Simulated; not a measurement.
**LiAuF6: one candidate structure**

Aim: relax LiAuF6 from this start, ZrTiF6 type (Fm-3m, No. 225), and see where it ends.

Computed with an electronic-structure code (DFT r2SCAN, scalar-relativistic, plane waves, PAW, unless a step's input says otherwise).

### Step 1. The starting structure

The structure is cubic, space group Fm-3m (No. 225). Conventional cell: a = 7.626 Å, b = 7.626 Å, c = 7.626 Å, α = 90.00°, β = 90.00°, γ = 90.00°. Li (site symmetry m-3m) is surrounded by 6 F at 1.85 Å. Au (site symmetry m-3m) has 6 F at 1.96 Å as nearest neighbours. Around F (site symmetry 4mm) lie 1 Li at 1.85 Å and 1 Au at 1.96 Å.

As a file:

```cif
data_structure
_symmetry_space_group_name_H-M 'P 1'
_symmetry_Int_Tables_number 1
_cell_length_a 5.3927
_cell_length_b 5.3927
_cell_length_c 5.3927
_cell_angle_alpha 60.000
_cell_angle_beta 60.000
_cell_angle_gamma 60.000
_cell_volume 110.89
loop_
_atom_site_label
_atom_site_type_symbol
_atom_site_fract_x
_atom_site_fract_y
_atom_site_fract_z
_atom_site_occupancy
Li1 Li 0.00000 0.00000 0.00000 1
Au1 Au 0.50000 0.50000 0.50000 1
F1 F 0.24318 0.24318 0.75682 1
F2 F 0.75682 0.75682 0.24318 1
F3 F 0.75682 0.24318 0.24318 1
F4 F 0.24318 0.75682 0.75682 1
F5 F 0.24318 0.75682 0.24318 1
F6 F 0.75682 0.24318 0.75682 1
```

### Step 2. Quick check of gap, pressure and forces

input.yaml reads:

```yaml
crystal:
  lattice:
    - [0.0, 3.8132038279, 3.8132038279]
    - [3.8132038279, 0.0, 3.8132038279]
    - [3.8132038279, 3.8132038279, 0.0]
  atoms:
    - { symbol: Li, position: [0.0, 0.0, 0.0] }
    - { symbol: Au, position: [0.5, 0.5, 0.5] }
    - { symbol: F, position: [0.24318, 0.24318, 0.75682] }
    - { symbol: F, position: [0.75682, 0.75682, 0.24318] }
    - { symbol: F, position: [0.75682, 0.24318, 0.24318] }
    - { symbol: F, position: [0.24318, 0.75682, 0.75682] }
    - { symbol: F, position: [0.24318, 0.75682, 0.24318] }
    - { symbol: F, position: [0.75682, 0.24318, 0.75682] }
basis:
  ecutwfc: 500
kpoints:
  mp_grid: { grid: [4, 4, 4] }
hamiltonian:
  xc: r2scan
scf:
  occupations: { method: gaussian, width: 0.1 }
  lower_state_search: "off"
output:
  forces: true
  stress: true
  eigenvalues: true
```

Launch:

```bash
$ dft run input.yaml --threads 1 --pin off --max-ram 2560MiB --backend cpu --events-out ev --progress --plain --runs-dir out
```

The log of the run, cut to the lines that bear on the results:

```text
Warning: RAYON_NUM_THREADS=1 ignored (pool sized by the plan → 1); use --threads N
[...]
Pseudopotentials: kind: paw
Pseudopotential: Li, paw, valence charge 3, recommended cutoff 500 eV (meta_gga), Li.paw
Pseudopotential: Au, paw, valence charge 19, recommended cutoff 500 eV (meta_gga), Au.paw
Pseudopotential: F, paw, valence charge 7, recommended cutoff 500 eV (meta_gga), F.paw
Functional definition: r2SCAN
[...]
Crystal: 8 atoms, lattice volume = 110.892 Å³
Basis set: ecut = 500 eV, 2741 PW (Γ), exchange–correlation on 160×160×160 points (64 copies of the dense FFT grid, shifted against one another)
Bands: 40, of which v1, the nominal top of the filled ones, is band 32 counted from 1 (31 counted from 0)
[...]
E sigma→0 (E₀):  -18222.021708 eV
Fermi energy:    0.890546 eV
[...]
--- Forces (eV/Å), atoms counted from 1 ---
  atom   1  Li     0.00000000    -0.00000000     0.00000000
  atom   2  Au     0.00000000    -0.00000000     0.00000000
  atom   3  F      0.00000000     0.00000000     1.86324823
  atom   4  F     -0.00000000     0.00000000    -1.86324823
  atom   5  F      1.86324823    -0.00000000     0.00000000
  atom   6  F     -1.86324823     0.00000000    -0.00000000
  atom   7  F      0.00000000     1.86324823    -0.00000000
  atom   8  F     -0.00000000    -1.86324823    -0.00000000
[...]
--- Stress (GPa, compression-positive) ---
       -3.138099       0.000000      -0.000000
        0.000000      -3.138099      -0.000000
        0.000000      -0.000000      -3.138099
  P = ⅓ Tr σ = -3.1381 GPa (-31.381 kbar)
--- Band table (eV; the first three rows and the last of 8) ---
[...]
```

Run time: 6.1 s. Hardware: 1 thread of Intel Xeon at 2.70GHz, shared host; peak memory 0.65 GiB.

From the probe: pressure -3.1 GPa, largest force 1.86 eV/Å, gap on this mesh 1.71 eV. Stress or forces are large, so a loose relaxation on a coarse mesh comes first.

(Part 1 of 3 ends here.)
